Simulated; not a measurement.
# In2TeS: further runs on a relaxed guess, part 4 of 4

Aim: for this structure of In2TeS, see whether it has a gap, which orbitals make up the states near it and how charge is shared, tighten the relaxation, compute its phonons and repeat the electronic structure at other levels of theory.

DFT PBE, scalar-relativistic, plane waves, PAW.

## 6. The same geometry with r2SCAN

The input, input.yaml:

```yaml
crystal:
  lattice:
    - [8.3932032, 0.0, 0.0]
    - [0.0, 4.2324951, 0.0]
    - [0.0, 0.0, 6.4059452]
  atoms:
    - { symbol: In, position: [0.25, 0.5, 0.079822] }
    - { symbol: In, position: [0.75, 0.5, 0.920178] }
    - { symbol: In, position: [0.0, 0.0, 0.5] }
    - { symbol: In, position: [0.5, 0.0, 0.5] }
    - { symbol: Te, position: [0.5, 0.0, 0.0] }
    - { symbol: Te, position: [0.0, 0.0, 0.0] }
    - { symbol: S, position: [0.25, 0.5, 0.483068] }
    - { symbol: S, position: [0.75, 0.5, 0.516932] }
basis:
  ecutwfc: 500
kpoints:
  mp_grid: { grid: [6, 10, 6] }
  band_path:
    path:
      - [[0.0, 0.0, 0.0], [0.5, 0.0, 0.0], [0.5, 0.5, 0.0], [0.0, 0.5, 0.0], [0.0, 0.0, 0.0], [0.0, 0.0, 0.5], [0.5, 0.0, 0.5], [0.5, 0.5, 0.5], [0.0, 0.5, 0.5], [0.0, 0.0, 0.5]]
      - [[0.5, 0.0, 0.0], [0.5, 0.0, 0.5]]
      - [[0.0, 0.5, 0.0], [0.0, 0.5, 0.5]]
      - [[0.5, 0.5, 0.0], [0.5, 0.5, 0.5]]
    npoints: 14
hamiltonian:
  xc: r2scan
scf:
  occupations: { method: gaussian, width: 0.1 }
  n_extra_bands: 20
output:
  forces: true
  stress: true
  eigenvalues: true
  populations: true
  dos: { projected: true, de: 0.02, nscf_kmesh: { grid: [8, 12, 8] } }
  bader: true
  write_density: true
  write_potential: true
  elf: true
  volumetric_format: npy
```

Command:

```bash
dft run input.yaml --threads 4 --pin off --max-ram 8192MiB --backend cpu --events-out ev --progress --plain --runs-dir out
```

Standard output:

```text
Warning: RAYON_NUM_THREADS=4 ignored (pool sized by the plan → 4); use --threads N
scf.n_extra_bands = 20 over 48 filled bands (N_el = 96.0): the run solves 68 bands
Engine: dft, x86_64-unknown-linux-gnu
Pseudopotentials: kind: paw
Pseudopotential: In, paw, valence charge 13, recommended cutoff 500 eV (meta_gga), In.paw
Pseudopotential: Te, paw, valence charge 16, recommended cutoff 500 eV (meta_gga), Te.paw
Pseudopotential: S, paw, valence charge 6, recommended cutoff 500 eV (meta_gga), S.paw
Functional definition: r2SCAN
  parameter k0 = 0.174
  parameter k1 = 0.065
  parameter a1 = 4.9479
  exchange = r2scan_x(k0 = k0, k1 = k1, a1 = a1)
  correlation = r2scan_c
Crystal: 8 atoms, lattice volume = 227.566 Å³
Basis set: ecut = 500 eV, 5763 PW (Γ), exchange–correlation on 256×128×192 points (64 copies of the dense FFT grid, shifted against one another)
Bands: 68, of which v1, the nominal top of the filled ones, is band 48 counted from 1 (47 counted from 0)
Symmetry: 8 space group operations
Space group: Pmma (ITA 51), of the structure as read, at distance tolerance 6.1e-5 Å
k-points: 96 of 360
Non-local potential: In, projectors of the file, l = 0: 2, l = 1: 2, l = 2: 2, l = 3: 2
Non-local potential: Te, projectors of the file, l = 0: 2, l = 1: 2, l = 2: 2, l = 3: 2
Non-local potential: S, projectors of the file, l = 0: 2, l = 1: 2, l = 2: 2
PAW form: soft (Blöchl's): semilocal exchange-correlation on the pseudo side does not see the compensation charge
PAW frozen core: In, regenerated for the run's functional (the file was generated under x = pbe(κ = 0.804, μ = 0.2195149727645171), c = pbe(β = 0.06672455060314922))
PAW frozen core: Te, regenerated for the run's functional (the file was generated under x = pbe(κ = 0.804, μ = 0.2195149727645171), c = pbe(β = 0.06672455060314922))
PAW frozen core: S, regenerated for the run's functional (the file was generated under x = pbe(κ = 0.804, μ = 0.2195149727645171), c = pbe(β = 0.06672455060314922))
PAW one-centre angular grid: In, 590 points (default); XC on 289 of its mesh's 2783 points in the sphere
PAW one-centre angular grid: Te, 590 points (default); XC on 160 Gauss nodes
PAW one-centre angular grid: S, 302 points (default); XC on 160 Gauss nodes
Initial density: superposition of atomic densities (neutral atoms: chi_scale 0, normalization atom), corrected by the library's trained network
Initial wavefunctions: pseudopotential atomic-orbital guess
Functional: x = r2scan, c = r2scan; τ floored in thin density (d = 2e-4 eV/Å³)
SCF iter   1: F=—  HF=-38251.851209 eV  |F-HF|=—  |Δ(HF+E_count)|=         —  Δρ=6.21e-3  dr2=5.20e-2  dr2_τ=9.91e-3  ethr=1.77e-3  ⟨swp⟩=6.4  Hψ=29217  notcnv=0  defer=592
preconditioner: auto → LDOS  [metal: Δε(μ)=0.044 eV  Ē_g=15.718 eV  σ=0.100 eV  W_gap=0.23  n_scr=52 (ndim 8)  ℏωp=21.5 eV  f_vac=0.016  D(μ)=2.46/eV (n_scr^D=8)  β→1.0]
SCF iter   2: F=—  HF=-38251.900942 eV  |F-HF|=—  |Δ(HF+E_count)|=   4.97e-2  Δρ=3.67e-3  dr2=2.92e-2  dr2_τ=3.71e-4  ethr=5.42e-5  ⟨swp⟩=2.0  Hψ=11861  notcnv=0  defer=1291
SCF iter   3: F=—  HF=-38251.887506 eV  |F-HF|=—  |Δ(HF+E_count)|=   1.34e-2  Δρ=6.72e-4  dr2=8.69e-4  dr2_τ=1.10e-5  ethr=3.04e-5  ⟨swp⟩=2.0  Hψ=8861  notcnv=0  defer=1291
SCF iter   4: F=—  HF=-38251.887583 eV  |F-HF|=—  |Δ(HF+E_count)|=   7.72e-5  Δρ=1.32e-4  dr2=5.19e-5  dr2_τ=6.48e-6  ethr=9.05e-7  ⟨swp⟩=2.0  Hψ=8894  notcnv=0  defer=1291
SCF iter   5: F=—  HF=-38251.887683 eV  |F-HF|=—  |Δ(HF+E_count)|=   1.00e-4  Δρ=4.75e-5  dr2=8.18e-6  dr2_τ=3.84e-7  ethr=5.41e-8  ⟨swp⟩=2.0  Hψ=8895  notcnv=0  defer=1291
SCF iter   6: F=—  HF=-38251.887682 eV  |F-HF|=—  |Δ(HF+E_count)|=   1.28e-6  Δρ=1.65e-5  dr2=5.18e-7  dr2_τ=4.37e-8  ethr=8.52e-9  ⟨swp⟩=2.0  Hψ=8883  notcnv=0  defer=1291
SCF iter   7: F=-38251.887682 eV  HF=-38251.887682 eV  |F-HF|=5.41e-9  |Δ(HF+E_count)|=   1.36e-7  Δρ=3.41e-6  dr2=2.04e-8  dr2_τ=5.75e-10  ethr=1.04e-10  ⟨swp⟩=18.4  Hψ=57945  notcnv=0
SCF 1 converged in 7 iterations: F = -38251.887682 eV  dr2 = 2.04e-8
NSCF: frozen V_eff on 172 k-points
NSCF: frozen V_eff on 175 k-points
SCF converged after 7 iterations
Free energy (F): -38251.887682 eV
Harris-Foulkes:  -38251.887682 eV  (|F-HF|=5.41e-9)
Internal energy: -38251.875592 eV  (E = F + TS)
E sigma→0 (E₀):  -38251.881637 eV
Entropy (-TS):   -0.012090 eV (-1.511 meV/atom)
Fermi energy:    8.133433 eV
--- Per-component energies (eV) ---
  E_band       = -792.183181
  E_kinetic    = 1533.855166
  E_local      = -7973.789036  (includes V_loc(G=0)·N_el)
  E_nonlocal   = 906.306794
  E_hartree    = 3779.016826
  E_xc         = -1216.082736
  E_vxc        = -836.034863  (∫ρ·V_xc dr)
  E_paw        = -27322.333547  (= ΣΔE_a)
  E_vpaw       = -2032.359409  (= ΣTr[D̂ρ^β])
  E_aug_tail   = -0.000040  (compensation charges beyond the density's cutoff)
  E_vtau       = 51.805848  (kinetic-family band-sum trace: ∫τ·v_τ [+ j·A + Jᵃ·Aᵃ] dr)
  E_ewald      = -7963.061380
  E_core_change = 4.212361  (= ΣΔE_core)
  E_smearing   = -0.012090  (= −TS)
  E_closure    = 0.000000  (closes the sum)
  Σ components = -38251.887682   (vs F -38251.887682, Δ=0.00e0)
--- Forces (eV/Å), atoms counted from 1 ---
  atom   1  In     0.00000000     0.00000000     0.05100647
  atom   2  In     0.00000000     0.00000000    -0.05100647
  atom   3  In     0.00000000     0.00000000     0.00000000
  atom   4  In     0.00000000     0.00000000     0.00000000
  atom   5  Te     0.00000000    -0.00000000     0.00000000
  atom   6  Te     0.00000000    -0.00000000     0.00000000
  atom   7  S      0.00000000     0.00000000    -0.10931330
  atom   8  S      0.00000000     0.00000000     0.10931330
  max |Σ_I F_I| component: 1.39e-17 eV/Å
--- Stress (GPa, compression-positive) ---
       -1.388841       0.000000       0.000000
        0.000000      -1.368404       0.000000
        0.000000       0.000000      -1.497673
  P = ⅓ Tr σ = -1.4183 GPa (-14.183 kbar)
--- Band table (eV; the first three rows and the last of 96) ---
  k-point 0: bands = ["-30.0067", "-30.0066", "-30.0008", "-29.9993", "-29.9686", "-29.9675", "-29.9669", "-29.9668", "-29.9618", "-29.9612", "-7.5147", "-7.4389", "-7.3883", "-7.3453", "-7.3381", "-7.3151", "-7.2828", "-7.2741", "-7.2656", "-7.2636", "-7.0432", "-7.0217", "-6.9643", "-6.9580", "-6.9561", "-6.9444", "-6.9435", "-6.9417", "-6.9254", "-6.9242", "-5.4947", "-4.9235", "-3.9221", "-3.8633", "1.2029", "2.3294", "3.1599", "3.6191", "4.1517", "4.7495", "4.9787", "5.1248", "5.9290", "5.9737", "6.0596", "6.0707", "6.3729", "6.6024", "8.6717", "9.7953", "10.7694", "10.8733", "10.8886", "11.7407", "11.8311", "12.3012", "13.3454", "13.6858", "14.3147", "14.4507", "14.6002", "14.6273", "14.8769", "15.2105", "15.2233", "15.2383", "15.3785", "16.2637"]
  k-point 1: bands = ["-30.0067", "-30.0066", "-30.0008", "-29.9993", "-29.9686", "-29.9675", "-29.9669", "-29.9668", "-29.9618", "-29.9612", "-7.5059", "-7.4390", "-7.3887", "-7.3450", "-7.3380", "-7.3153", "-7.2820", "-7.2748", "-7.2662", "-7.2631", "-7.0436", "-7.0165", "-6.9643", "-6.9580", "-6.9561", "-6.9444", "-6.9440", "-6.9420", "-6.9248", "-6.9242", "-5.4415", "-4.9359", "-4.0136", "-3.8662", "1.1483", "2.0511", "2.9646", "4.1150", "4.5240", "4.6922", "4.8141", "5.2842", "5.8017", "5.9679", "5.9849", "6.0263", "6.6211", "7.0871", "8.7980", "9.8557", "10.4522", "10.5939", "10.8161", "11.6963", "11.8696", "12.3337", "12.5827", "12.9725", "14.0351", "14.0599", "14.0966", "14.5913", "14.8807", "15.0484", "15.4083", "15.5411", "15.8490", "16.6041"]
  k-point 2: bands = ["-30.0067", "-30.0066", "-30.0008", "-29.9993", "-29.9686", "-29.9675", "-29.9669", "-29.9668", "-29.9617", "-29.9612", "-7.4848", "-7.4423", "-7.3896", "-7.3445", "-7.3377", "-7.3158", "-7.2803", "-7.2762", "-7.2670", "-7.2623", "-7.0451", "-7.0063", "-6.9643", "-6.9579", "-6.9562", "-6.9450", "-6.9442", "-6.9427", "-6.9243", "-6.9235", "-5.2963", "-4.9841", "-4.2081", "-3.8721", "1.0298", "1.6690", "2.9874", "3.9757", "4.9954", "4.9981", "5.0331", "5.5615", "5.6228", "5.9556", "6.0660", "6.4508", "6.6596", "7.7549", "9.2099", "9.5744", "10.2597", "10.2915", "10.7033", "11.4179", "11.4546", "11.5949", "11.9480", "12.1244", "13.3593", "13.4514", "13.9723", "14.0205", "14.7066", "14.8083", "16.2727", "16.2933", "16.6047", "17.2289"]
  k-point 95: bands = ["-30.0072", "-30.0072", "-29.9984", "-29.9984", "-29.9680", "-29.9680", "-29.9673", "-29.9673", "-29.9608", "-29.9608", "-7.4708", "-7.4708", "-7.4280", "-7.4280", "-7.2956", "-7.2956", "-7.2832", "-7.2832", "-7.2683", "-7.2683", "-7.0304", "-7.0304", "-6.9892", "-6.9892", "-6.9571", "-6.9571", "-6.9507", "-6.9507", "-6.9123", "-6.9123", "-4.6868", "-4.6868", "-3.5397", "-3.5397", "1.5309", "1.5309", "1.9766", "1.9766", "4.6389", "4.6389", "4.6610", "4.6610", "5.0711", "5.0711", "5.4812", "5.4812", "7.6427", "7.6427", "8.4645", "8.4645", "10.4901", "10.4901", "10.5575", "10.5575", "12.6846", "12.6846", "12.8000", "12.8000", "13.3472", "13.3472", "14.1393", "14.1393", "15.8680", "15.8680", "16.1746", "16.1746", "16.7425", "16.7425"]
--- Löwdin populations: 8 sites ---
  site symbol       q [e]
     0     In     12.8793
     1     In     12.8793
     2     In     12.7901
     3     In     12.7901
     4     Te     15.8834
     5     Te     15.8834
     6      S      6.3478
     7      S      6.3478
  spilling = 0.002071 (of n_electrons = 96.000000)
--- Bader charges: 8 sites ---
  site symbol  charge [e]  shift [e]
     0     In      0.7989     0.0007
     1     In      0.7989     0.0007
     2     In      0.8394     0.0000
     3     In      0.8394     0.0000
     4     Te     -0.6293     0.0000
     5     Te     -0.6293     0.0000
     6      S     -1.0090     0.0007
     7      S     -1.0090     0.0007
  estimated error of the sums over rays = 4.0e-4 e
```

Run time: 2.2 min. Hardware: 4 threads of Intel Xeon Platinum 8259CL at 2.50GHz (Skylake/Cascade Lake), shared host; peak memory 2.7 GiB.

By site:

```csv
atom,Löwdin electrons,Bader charge (e),Bader volume (Å³)
In1,12.88,+0.80,22.6
In2,12.88,+0.80,22.6
In3,12.79,+0.84,23.9
In4,12.79,+0.84,23.9
Te5,15.88,-0.63,37.1
Te6,15.88,-0.63,37.1
S7,6.35,-1.01,30.1
S8,6.35,-1.01,30.1
```

The Löwdin counts miss 0.20 of the 96 electrons, which the atomic orbitals do not span, so they are no charges.

From bands.tsv, the levels nearest the Fermi level at the path's corners, in eV from the Fermi level:

```tsv
point	band 45	band 46	band 47	band 48	band 49	band 50	band 51	band 52
Γ	-2.07	-2.06	-1.76	-1.53	0.54	1.66	2.64	2.74
X	-1.83	-1.83	-1.00	-1.00	0.51	0.51	3.76	3.76
S	-3.13	-3.13	-1.15	-1.15	-0.97	-0.97	3.54	3.54
Y	-3.21	-2.68	-2.19	-1.46	0.48	1.79	2.15	2.24
Γ	-2.07	-2.06	-1.76	-1.53	0.54	1.66	2.64	2.74
Z	-1.87	-1.45	-1.15	-0.49	1.13	1.77	1.82	2.40
U	-2.12	-2.12	0.26	0.26	0.51	0.51	2.44	2.44
R	-2.65	-2.65	-0.49	-0.49	0.33	0.33	2.36	2.36
T	-1.94	-1.40	-1.18	0.14	1.17	1.70	1.85	2.30
Z	-1.87	-1.45	-1.15	-0.49	1.13	1.77	1.82	2.40
X	-1.83	-1.83	-1.00	-1.00	0.51	0.51	3.76	3.76
U	-2.12	-2.12	0.26	0.26	0.51	0.51	2.44	2.44
Y	-3.21	-2.68	-2.19	-1.46	0.48	1.79	2.15	2.24
T	-1.94	-1.40	-1.18	0.14	1.17	1.70	1.85	2.30
S	-3.13	-3.13	-1.15	-1.15	-0.97	-0.97	3.54	3.54
R	-2.65	-2.65	-0.49	-0.49	0.33	0.33	2.36	2.36
```

States per cell in windows of 1 eV, from dos.tsv and pdos.tsv (zero at the Fermi level):

```csv
from,to,total,In 5s,In 5p,Te 5p,S 3p
-7,-6,3.15,1.32,0.20,1.00,0.51
-6,-5,4.09,1.62,0.38,0.85,1.01
-5,-4,2.68,0.44,0.62,0.82,0.69
-4,-3,6.02,0.27,1.36,1.83,2.43
-3,-2,7.23,0.20,0.91,2.62,3.34
-2,-1,2.19,0.47,0.28,0.82,0.56
-1,0,2.57,1.01,0.45,0.39,0.60
0,1,2.93,1.12,0.53,0.61,0.49
1,2,1.33,0.37,0.42,0.27,0.11
2,3,3.78,0.14,2.55,0.13,0.21
3,4,5.07,0.16,3.31,0.35,0.28
4,5,7.54,0.20,4.21,0.49,0.67
5,6,5.53,0.10,2.96,0.65,0.43
```

Below -7 eV lie 68 or so more states.

Density in a lattice plane of the grid's cell (edges 8.39 and 6.41 Å, at 0.000 of the third edge), which holds In and Te.

Values in e/Å³, 10 rows by 12 columns:
```
 3.43  0.71  0.13  0.04  0.13  0.71  3.43  0.71  0.15  0.06  0.15  0.71
 0.34  0.20  0.05  0.02  0.05  0.20  0.34  0.20  0.06  0.03  0.06  0.20
 0.23  0.13  0.03  0.02  0.03  0.13  0.23  0.13  0.04  0.02  0.04  0.13
 2.90  0.65  0.07  0.03  0.07  0.65  2.90  0.65  0.08  0.04  0.08  0.65
12.52  2.22  0.11  0.05  0.11  2.22 12.52  2.22  0.11  0.05  0.11  2.22
 2.90  0.65  0.08  0.04  0.08  0.65  2.90  0.65  0.07  0.03  0.07  0.65
 0.23  0.13  0.04  0.02  0.04  0.13  0.23  0.13  0.03  0.02  0.03  0.13
 0.34  0.20  0.06  0.03  0.06  0.20  0.34  0.20  0.05  0.02  0.05  0.20
 3.43  0.71  0.15  0.06  0.15  0.71  3.43  0.71  0.13  0.04  0.13  0.71
17.58  2.55  0.21  0.07  0.21  2.55 17.58  2.55  0.21  0.07  0.21  2.55
```
Columns run along the first of these edges and rows up along the second, over one cell in 12 and 10 even steps from the bottom left corner. Atoms in the plane (fractional): In at (0.00, 0.50), In at (0.50, 0.50), Te at (0.50, 0.00), Te at (0.00, 0.00).

ELF in the same plane.

Ten even steps from '0' (0.00) to '9' (0.68):
```
026882028862026872127862
678961016987678851015887
999830003899998620002689
775310001357764200000246
333210001233333200000233
343320002334343310001334
013320002331013321012331
003321012330003321012330
013321012331013320002331
343310001334343320002334
333200000233333210001233
764200000246775310001357
998620002689999830003899
678851015887678961016987
026872127862026882028862
404783138740404783138740
```
Columns run along the first of these edges and rows up along the second, over one cell in 24 and 16 even steps from the bottom left corner. Atoms in the plane (fractional): In at (0.00, 0.50), In at (0.50, 0.50), Te at (0.50, 0.00), Te at (0.00, 0.00).

Both are smooth fields of the valence electrons: close to the nuclei they are not physical.

The highest ELF values outside the cores: 0.88 in the shell around S, 0.9 Å from S; 0.70 beside Te, off the lines to its neighbours, 1.3 Å from Te; 0.67 on the Te–In line, 1.3 Å from Te.

## 7. The levels side by side

```csv
level,gap (eV),pressure (GPa),CPU time,against the first
PBE,0.00,0.0,6.4 min,× 1
r2SCAN,0.00,-1.4,8.7 min,× 1.4
```

All at the geometry relaxed with the first.

## 8. Summary of results

The summary covers parts 1 to 4.

| quantity | value |
| --- | --- |
| gap | none (metal) |
| states at the Fermi level | 3.30 per eV per cell |
| Bader charges | In +0.72 to +0.78, Te -0.56, S -0.94 e |
| highest frequency on the q mesh | 220 cm⁻¹ |
| zero-point energy | 16.7 meV/atom |
| S and C_V at 300 K | 5.98 and 2.94 k_B/atom |
| gap (r2SCAN) | none (metal) |
| states at the Fermi level (r2SCAN) | 3.10 per eV per cell |
| Bader charges (r2SCAN) | In +0.80 to +0.84, Te -0.63, S -1.01 e |

Bands cross the Fermi level: a metal at this level of theory. Of the projected weight within 0.25 eV of the Fermi level, the largest part is In 5s (38 %) and S 3p (22 %). Bader charges reach 0.9 e, so charge transfer in this metal is moderate. On the 1×2×1 q mesh all modes are real. The q mesh is coarse, so values between its points are rough. At 300 K the heat capacity has reached 98 % of the Dulong–Petit value, so most modes are already excited. All levels find a metal. At this fixed cell r2SCAN gives -1.4 GPa, so it would relax to a smaller volume. These runs have no spin-orbit coupling; with Te it would split and shift bands. In a metal such response values depend on mesh and smearing, which were not converged here.
